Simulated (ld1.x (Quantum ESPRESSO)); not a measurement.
**Cu: generating and testing a TM potential**

Task: generate the file, and judge it by its errors in other configurations, its logarithmic derivatives, its ghosts and its cutoff.

Method: ld1.x (Quantum ESPRESSO) 7.5, PBEsol, scalar-relativistic.

## Step 1: The design

The settings as typed:

```json
{"element": "copper (Cu, Z = 29)", "type": "norm-conserving Troullier–Martins (Kleinman–Bylander form)", "frozen core": "[Ne] 3s2", "valence charge": "17", "reference configuration": "3p6 3d8 4s0 4p0 (charge +3)", "partial waves": "4s (bound, empty): rc 1.85 bohr; 3p (bound): rc 0.95 bohr; 3d (bound): rc 1.25 bohr", "local potential": "all-electron potential smoothed inside 1.05 bohr (lloc = -1)", "core correction": "not asked for"}
```

## Step 2: Generating the potential

The input, Cu.in:

```
 &input
   title='Cu', zed=29., rel=1, dft='PBESOL', iswitch=3,
   config='[Ar] 3d8 4s0 4p0',
   nld=3, rlderiv=2.00, eminld=-11.0, emaxld=5.0, deld=0.04
 /
 &inputp
   pseudotype=2, tm=.true., lloc=-1, rcloc=1.05,
   nlcc=.false.,
   file_pseudopw='Cu.UPF', file_wfcaegen='ae.wfc', file_wfcncgen='nc.wfc', file_beta='beta', file_chi='chi'
 /
3
4S  1  0   0.00   0.00  1.85  1.85  0.0
3P  2  1   6.00   0.00  0.95  0.95  0.0
3D  3  2   8.00   0.00  1.25  1.25  0.0
 &test
   configts(1)='3p6 3d8 4s0 4p0'
 /
```

The run is started by

```console
$ ld1.x < Cu.in > Cu.out
```

Output in Cu.out (without the banner and most projector matrices):

```text
     Program LD1 v.7.5
     --------------------------- All-electron run ----------------------------

     Cu
     scalar relativistic calculation

     atomic number is 29.00
     dft =PBESOL   lsd =0 sic =0 latt =0  beta=0.20 tr2=1.0E-14
     Exchange-correlation= PBESOL
                           (   1   4  10   8   0   0   0)
     mesh =1199 r(mesh) = 100.25372 a.u. xmin = -7.00 dx = 0.01250
     1 Ry =  13.60569312 eV, c = 137.03599908

     n l     nl                  e(Ry)          e(Ha)          e(eV)
     1 0     1S 1( 2.00)      -653.3720      -326.6860     -8889.5791
     2 0     2S 1( 2.00)       -81.4849       -40.7424     -1108.6579
     2 1     2P 1( 6.00)       -70.8209       -35.4104      -963.5670
     3 0     3S 1( 2.00)       -11.7848        -5.8924      -160.3409
     3 1     3P 1( 6.00)        -8.6446        -4.3223      -117.6163
     3 2     3D 1( 8.00)        -3.5927        -1.7963       -48.8809
     4 0     4S 1( 0.00)        -2.5174        -1.2587       -34.2504
     4 1     4P 1( 0.00)        -1.8945        -0.9472       -25.7754

     final scf error:  6.2E-15 reached in  35 iterations

     Etot =   -3301.954541 Ry,   -1650.977271 Ha,  -44925.380194 eV

     Ekin =    3350.980098 Ry,    1675.490049 Ha,   45592.406871 eV
     Encl =   -7866.669962 Ry,   -3933.334981 Ha, -107031.497405 eV
     Eh   =    1343.389510 Ry,     671.694755 Ha,   18277.745419 eV
     Exc  =    -129.654187 Ry,     -64.827093 Ha,   -1764.035078 eV

     normalization and overlap integrals

     s(1S/1S) =  1.000000  <r> =   0.0522  <r2> =    0.0037  r(max) =   0.0341
     s(2S/2S) =  1.000000  <r> =   0.2354  <r2> =    0.0654  r(max) =   0.1960
     s(2P/2P) =  1.000000  <r> =   0.2065  <r2> =    0.0523  r(max) =   0.1585
     s(3S/3S) =  1.000000  <r> =   0.7060  <r2> =    0.5750  r(max) =   0.6112
     s(3P/3P) =  1.000000  <r> =   0.7369  <r2> =    0.6393  r(max) =   0.6189
     s(3D/3D) =  1.000000  <r> =   0.8554  <r2> =    0.9311  r(max) =   0.5887
     s(4S/4S) =  1.000000  <r> =   2.0633  <r2> =    4.8123  r(max) =   1.8134
     s(4P/4P) =  1.000000  <r> =   2.3915  <r2> =    6.4884  r(max) =   2.1069

     ------------------------ End of All-electron run ------------------------

     --------------------- Generating NC pseudopotential ---------------------

      Generating local potential from pseudized AE potential:
      Matching radius rcloc =   1.0500

      Local pseudo, rcloc= 1.059 Estimated cut-off energy=    20.96 Ry

      Wfc   4S  rcut= 1.836  Using Troullier-Martins method

      Wfc   3P  rcut= 0.959  Using Troullier-Martins method

      Wfc   3D  rcut= 1.262  Using Troullier-Martins method

     ------------------- End of pseudopotential generation -------------------

     [... the all-electron block is printed once more ...]


     Computing logarithmic derivative in   1.99167
     Computing logarithmic derivative in   1.99167
     Computing the partial wave expansion
     R is outside the sphere for l=    0 j= 0.00
     R is outside the sphere for l=    1 j= 0.00
     R is outside the sphere for l=    2 j= 0.00

     ---------------------- Testing the pseudopotential ----------------------

     Cu
     scalar relativistic calculation

     atomic number is 29.00   valence charge is 17.00
     dft =PBESOL   lsd =0 sic =0 latt =0  beta=0.20 tr2=1.0E-14
     mesh =1199 r(mesh) = 100.25372 xmin = -7.00 dx = 0.01250

     n l     nl             e AE (Ry)        e PS (Ry)    De AE-PS (Ry)
     2 1     3P   1( 6.00)       -8.64464       -8.64471        0.00007
     3 2     3D   1( 8.00)       -3.59268       -3.59269        0.00001
     1 0     4S   1( 0.00)       -2.51736       -2.51736        0.00001
     3 1     4P   1( 0.00)       -1.89446       -1.89485        0.00040

     eps = 1.1E-16  iter =  6

     Etot =   -3301.954541 Ry,   -1650.977271 Ha,  -44925.380194 eV
     Etotps =  -289.991405 Ry,    -144.995703 Ha,   -3945.534071 eV

     Ekin =     201.749524 Ry,     100.874762 Ha,    2744.942117 eV
     Encl =    -620.325993 Ry,    -310.162997 Ha,   -8439.965098 eV
     Ehrt =     218.127902 Ry,     109.063951 Ha,    2967.781301 eV
     Ecxc =     -28.304539 Ry,     -14.152270 Ha,    -385.102877 eV
     Epseu=     -61.238300 Ry,     -30.619150 Ha,    -833.189514 eV

     ---------------------- End of pseudopotential test ----------------------
```

Wall time 3.8 s (1 thread, shared host). This counts the later configuration tests of the new file too.

All-electron and pseudo partial waves u(r) = r·R(r), from the program's wave files:

```tsv
r (bohr)	3d AE	3d PS
0.093	0.0975	0.0184
0.185	0.3766	0.1306
0.278	0.6715	0.3712
0.370	0.8860	0.6822
0.463	1.0110	0.9667
0.555	1.0584	1.1358
0.648	1.0523	1.1743
0.740	1.0127	1.1175
0.833	0.9535	1.0170
0.925	0.8855	0.9133
1.018	0.8132	0.8209
1.110	0.7420	0.7430
1.203	0.6724	0.6724
1.295	0.6071	0.6071
1.388	0.5454	0.5454
1.480	0.4890	0.4890
1.573	0.4366	0.4366
1.665	0.3893	0.3893
1.758	0.3460	0.3460
1.850	0.3072	0.3072
1.943	0.2720	0.2720
2.035	0.2407	0.2407
2.128	0.2124	0.2124
2.220	0.1874	0.1874
2.313	0.1650	0.1650
2.405	0.1452	0.1452
```

## Step 3: Transferability test

The input, Cu.test.in:

```
 &input
   title='Cu', zed=29., rel=1, dft='PBESOL', iswitch=2,
   config='[Ar] 3d8 4s0 4p0'
 /
 &test
   file_pseudo='Cu.UPF', nconf=8,
   configts(1)='3p6 3d8 4s0 4p0',
   configts(2)='3p6 3d10 4s1 4p0',
   configts(3)='3p6 3d10 4s0 4p0',
   configts(4)='3p6 3d9 4s0 4p0',
   configts(5)='3p6 3d9 4s1 4p1',
   configts(6)='3p6 3d7 4s0 4p0',
   configts(7)='3p6 3d10 4s0 4p1',
   configts(8)='3p6 3d9 4s1 4p0'
 /
```

The run is started by

```console
$ ld1.x < Cu.test.in > Cu.test.out
```

Cu.test.out, the pseudopotential blocks, each with the warnings that came before it:

```text
     ---------------------- Testing the pseudopotential ----------------------

     Cu
     scalar relativistic calculation

     atomic number is 29.00   valence charge is 17.00
     dft =PBESOL   lsd =0 sic =0 latt =0  beta=0.20 tr2=1.0E-14
     mesh =1199 r(mesh) = 100.25372 xmin = -7.00 dx = 0.01250

     n l     nl             e AE (Ry)        e PS (Ry)    De AE-PS (Ry)
     2 1     3P   1( 6.00)       -8.64464       -8.64471        0.00007
     3 2     3D   1( 8.00)       -3.59268       -3.59269        0.00001
     1 0     4S   1( 0.00)       -2.51736       -2.51736        0.00001
     3 1     4P   1( 0.00)       -1.89446       -1.89485        0.00040

     eps = 3.6E-15  iter =  6

     Etot =   -3301.954541 Ry,   -1650.977271 Ha,  -44925.380194 eV
     Etotps =  -289.991405 Ry,    -144.995703 Ha,   -3945.534066 eV

     Ekin =     201.749524 Ry,     100.874762 Ha,    2744.942108 eV
     Encl =    -620.325992 Ry,    -310.162996 Ha,   -8439.965081 eV
     Ehrt =     218.127902 Ry,     109.063951 Ha,    2967.781291 eV
     Ecxc =     -28.304539 Ry,     -14.152270 Ha,    -385.102875 eV
     Epseu=     -61.238299 Ry,     -30.619150 Ha,    -833.189508 eV

     ---------------------- End of pseudopotential test ----------------------

     Warning: convergence not achieved
     ---------------------- Testing the pseudopotential ----------------------

     Cu
     [...]
     n l     nl             e AE (Ry)        e PS (Ry)    De AE-PS (Ry)
     2 1     3P   1( 6.00)       -5.29178       -5.28191       -0.00987  !
     3 2     3D   1(10.00)       -0.37181       -0.36900       -0.00282
     1 0     4S   1( 1.00)       -0.33866       -0.34323        0.00457
     3 1     4P   1( 0.00)       -0.04672       -0.04587       -0.00086

     eps = 3.6E-11  iter =201

     Etot =   -3306.982469 Ry,   -1653.491235 Ha,  -44993.788637 eV
     Etotps =  -295.023258 Ry,    -147.511629 Ha,   -4013.995917 eV
     dEtot_ae =      -5.027928 Ry
     dEtot_ps =      -5.031853 Ry,   Delta E=       0.003925 Ry

     [...]
     ---------------------- End of pseudopotential test ----------------------

     ---------------------- Testing the pseudopotential ----------------------

     Cu
     [...]
     n l     nl             e AE (Ry)        e PS (Ry)    De AE-PS (Ry)
     2 1     3P   1( 6.00)       -5.92482       -5.91228       -0.01254  !
     3 2     3D   1(10.00)       -1.00265       -1.00040       -0.00225
     1 0     4S   1( 0.00)       -0.86543       -0.87450        0.00907  !
     3 1     4P   1( 0.00)       -0.46986       -0.47043        0.00057

     eps = 1.2E-15  iter = 12

     Etot =   -3306.386894 Ry,   -1653.193447 Ha,  -44985.685432 eV
     Etotps =  -294.420873 Ry,    -147.210437 Ha,   -4005.800053 eV
     dEtot_ae =      -4.432353 Ry
     dEtot_ps =      -4.429468 Ry,   Delta E=      -0.002885 Ry

     [...]
     ---------------------- End of pseudopotential test ----------------------

     ---------------------- Testing the pseudopotential ----------------------

     Cu
     [...]
     n l     nl             e AE (Ry)        e PS (Ry)    De AE-PS (Ry)
     2 1     3P   1( 6.00)       -7.16131       -7.15206       -0.00925  !
     3 2     3D   1( 9.00)       -2.17590       -2.17404       -0.00186
     1 0     4S   1( 0.00)       -1.62772       -1.63469        0.00697  !
     3 1     4P   1( 0.00)       -1.11166       -1.11184        0.00018

     eps = 8.3E-15  iter = 15

     Etot =   -3304.820424 Ry,   -1652.410212 Ha,  -44964.372515 eV
     Etotps =  -292.856572 Ry,    -146.428286 Ha,   -3984.516641 eV
     dEtot_ae =      -2.865883 Ry
     dEtot_ps =      -2.865166 Ry,   Delta E=      -0.000716 Ry

     [...]
     ---------------------- End of pseudopotential test ----------------------

     Warning: convergence not achieved
     ---------------------- Testing the pseudopotential ----------------------

     Cu
     [...]
     n l     nl             e AE (Ry)        e PS (Ry)    De AE-PS (Ry)
     2 1     3P   1( 6.00)       -5.82674       -5.82347       -0.00327
     3 2     3D   1( 9.00)       -0.85280       -0.85302        0.00022
     1 0     4S   1( 1.00)       -0.52567       -0.52955        0.00388
     3 1     4P   1( 1.00)       -0.15459       -0.15430       -0.00029

     eps = 2.8E-11  iter =201

     Etot =   -3306.478047 Ry,   -1653.239023 Ha,  -44986.925620 eV
     Etotps =  -294.519747 Ry,    -147.259873 Ha,   -4007.145295 eV
     dEtot_ae =      -4.523505 Ry
     dEtot_ps =      -4.528342 Ry,   Delta E=       0.004836 Ry

     [...]
     ---------------------- End of pseudopotential test ----------------------

     ---------------------- Testing the pseudopotential ----------------------

     Cu
     [...]
     n l     nl             e AE (Ry)        e PS (Ry)    De AE-PS (Ry)
     2 1     3P   1( 6.00)      -10.32258      -10.33548        0.01290  !
     3 2     3D   1( 7.00)       -5.21100       -5.21040       -0.00061
     1 0     4S   1( 0.00)       -3.51383       -3.50099       -0.01284  !
     3 1     4P   1( 0.00)       -2.79501       -2.79668        0.00167

     eps = 4.8E-15  iter = 12

     Etot =   -3297.568566 Ry,   -1648.784283 Ha,  -44865.705963 eV
     Etotps =  -285.604946 Ry,    -142.802473 Ha,   -3885.853254 eV
     dEtot_ae =       4.385975 Ry
     dEtot_ps =       4.386459 Ry,   Delta E=      -0.000484 Ry

     [...]
     ---------------------- End of pseudopotential test ----------------------

     ---------------------- Testing the pseudopotential ----------------------

     Cu
     [...]
     n l     nl             e AE (Ry)        e PS (Ry)    De AE-PS (Ry)
     2 1     3P   1( 6.00)       -5.44994       -5.43804       -0.01190  !
     3 2     3D   1(10.00)       -0.52760       -0.52531       -0.00229
     1 0     4S   1( 0.00)       -0.44536       -0.45277        0.00741  !
     3 1     4P   1( 1.00)       -0.12525       -0.12543        0.00017

     eps = 8.5E-15  iter = 13

     Etot =   -3306.675972 Ry,   -1653.337986 Ha,  -44989.618536 eV
     Etotps =  -294.710373 Ry,    -147.355187 Ha,   -4009.738899 eV
     dEtot_ae =      -4.721431 Ry
     dEtot_ps =      -4.718968 Ry,   Delta E=      -0.002463 Ry

     [...]
     ---------------------- End of pseudopotential test ----------------------

     Warning: convergence not achieved
     ---------------------- Testing the pseudopotential ----------------------

     Cu
     [...]
     n l     nl             e AE (Ry)        e PS (Ry)    De AE-PS (Ry)
     2 1     3P   1( 6.00)       -6.36327       -6.36082       -0.00245
     3 2     3D   1( 9.00)       -1.38821       -1.38930        0.00109
     1 0     4S   1( 1.00)       -0.99845       -1.00292        0.00447
     3 1     4P   1( 0.00)       -0.56024       -0.55991       -0.00034

     eps = 7.8E-11  iter =201

     Etot =   -3306.129453 Ry,   -1653.064727 Ha,  -44982.182763 eV
     Etotps =  -294.171437 Ry,    -147.085718 Ha,   -4002.406294 eV
     dEtot_ae =      -4.174912 Ry
     dEtot_ps =      -4.180032 Ry,   Delta E=       0.005120 Ry

     [...]
     ---------------------- End of pseudopotential test ----------------------
```

The tests as a table, with energies relative to 3p6 3d8 4s0 4p0. A star marks tests that logged a warning.

| valence configuration | charge | ΔE all-electron (eV) | error AE − PS (meV) |
| --- | --- | --- | --- |
| 3p6 3d10 4s1 4p0 * | 0 | -68.408 | +53 |
| 3p6 3d10 4s0 4p0 | +1 | -60.305 | -39 |
| 3p6 3d9 4s0 4p0 | +2 | -38.992 | -9.7 |
| 3p6 3d9 4s1 4p1 * | 0 | -61.545 | +66 |
| 3p6 3d7 4s0 4p0 | +4 | 59.674 | -6.6 |
| 3p6 3d10 4s0 4p1 | 0 | -64.238 | -34 |
| 3p6 3d9 4s1 4p0 * | +1 | -56.803 | +70 |

## Step 4: Logarithmic derivatives

Taken from the files of the generation run. The phase is arctan(r·u′/u) with u = r·R, unwrapped, with energies in Ry. A pole is an energy at which the radial function vanishes at the test radius. The pseudo phase is shifted by a multiple of π to meet the all-electron one at the reference energy. Levels narrower than the energy grid can be missing from the poles. The last column is the largest difference on the grid between −1 and +1 Ry.

| channel | radius (bohr) | reference (Ry) | poles AE | poles PS | window around the reference with phases within 0.05 rad (Ry) | largest difference near zero (rad) |
| --- | --- | --- | --- | --- | --- | --- |
| s | 1.99 | -2.52 | 1.05 | -9.68, 0.83 | -9.6 to 2.8 | 0.016 |
| p | 1.99 | -8.64 | -8.60, 2.50 | -8.60, 2.48 | the whole range | 0.002 |
| d | 1.99 | -3.59 | -3.39, 4.78 | -3.39 | below -0.2 | 0.122 |

Phases (rad) along the scan:

```tsv
E (Ry)	d AE	d PS	p AE	p PS
-11.00	1.403	1.403	1.388	1.388
-10.52	1.399	1.399	1.380	1.380
-10.04	1.393	1.393	1.371	1.371
-9.56	1.388	1.388	1.356	1.356
-9.08	1.381	1.382	1.323	1.323
-8.60	1.375	1.375	-1.567	-1.567
-8.12	1.367	1.367	-1.755	-1.755
-7.64	1.357	1.358	-1.780	-1.780
-7.16	1.347	1.347	-1.798	-1.798
-6.68	1.335	1.335	-1.815	-1.815
-6.20	1.319	1.319	-1.833	-1.833
-5.72	1.299	1.300	-1.855	-1.855
-5.24	1.272	1.272	-1.881	-1.881
-4.76	1.228	1.228	-1.913	-1.913
-4.28	1.128	1.129	-1.955	-1.955
-3.80	0.339	0.341	-2.013	-2.013
-3.32	-1.626	-1.626	-2.098	-2.098
-2.84	-1.786	-1.785	-2.233	-2.233
-2.36	-1.864	-1.862	-2.471	-2.472
-1.88	-1.935	-1.930	-2.915	-2.917
-1.40	-2.019	-2.012	-3.547	-3.549
-0.92	-2.142	-2.127	-4.028	-4.030
-0.44	-2.344	-2.312	-4.290	-4.291
0.04	-2.717	-2.644	-4.437	-4.438
0.52	-3.328	-3.206	-4.530	-4.530
1.00	-3.891	-3.789	-4.593	-4.594
1.48	-4.211	-4.145	-4.640	-4.641
1.96	-4.385	-4.340	-4.678	-4.678
2.44	-4.491	-4.456	-4.709	-4.710
2.92	-4.562	-4.533	-4.736	-4.737
3.40	-4.614	-4.588	-4.762	-4.763
3.88	-4.654	-4.629	-4.786	-4.787
4.36	-4.687	-4.663	-4.810	-4.812
4.84	-4.716	-4.691	-4.836	-4.838
```

## Step 5: Cutoff and ghost test in a Bessel basis

This step uses the generator's waves and projectors in a separate script. Basis: spherical Bessel functions vanishing at 20 bohr, q² up to the cutoff; potential fixed at the reference.

All-electron valence levels (Ry): 4s -2.5174, 3p -8.6446, 4p -1.8945, 3d -3.5927. The lowest levels of each channel (Ry) by cutoff; the last column sums, over occupied levels, occupation times the distance from the level at 400 Ry. A positive value at high cutoff is not a bound level.

```tsv
cutoff (Ry)	s #1	s #2	p #1	p #2	d #1	f #1	Σ f·Δε (mRy)
8	-2.4981	-1.2609	-3.9504	-1.2511	-1.3506	-0.6118	46102.3
25	-7.4100	-2.5138	-7.1950	-1.7053	-1.6541	-0.6146	24207.0
50	-9.5333	-2.5172	-8.4844	-1.8696	-2.2712	-0.6148	11534.3
100	-9.6883	-2.5173	-8.6434	-1.8948	-3.4596	-0.6148	1072.0
160	-9.6903	-2.5174	-8.6445	-1.8948	-3.5919	-0.6148	7.4
180	-9.6904	-2.5174	-8.6447	-1.8948	-3.5923	-0.6148	3.6
300	-9.6904	-2.5174	-8.6447	-1.8948	-3.5926	-0.6148	0.4
400	-9.6904	-2.5174	-8.6447	-1.8948	-3.5927	-0.6148	0.0
```

The sum stays within 10 mRy from 160 Ry and within 1 mRy from 300 Ry. The sum leaves out empty levels, which can need more. Ghost test: ghost state, bound below the all-electron valence or empty levels of the same l: s at -131.8 eV.

## Step 6: Results

| quantity | value |
| --- | --- |
| cutoffs for 10 and 1 mRy, occupied levels | 160 Ry and 300 Ry |
| bound ghosts | s at -131.84 eV |
| largest test error (AE − PS) | +70 meV, for 3p6 3d9 4s1 4p0 (one of 3 tests with a warning) |
| largest phase difference near zero energy, channels read | 0.122 rad |

It has a bound ghost (s), a state that the atom doesn't have, and that rules the file out. By total energies transferability is fair: the largest error is 70 meV on 56.8 eV, for 3p6 3d9 4s1 4p0. It counts as very hard, with 160 Ry needed at the looser tolerance. Near zero energy the largest phase difference among the channels read is 0.12 rad, in the d channel. The pseudo curves have a pole with no partner nearby in the atom's: s at -9.68 Ry. All of this concerns the isolated atom, not yet a solid.
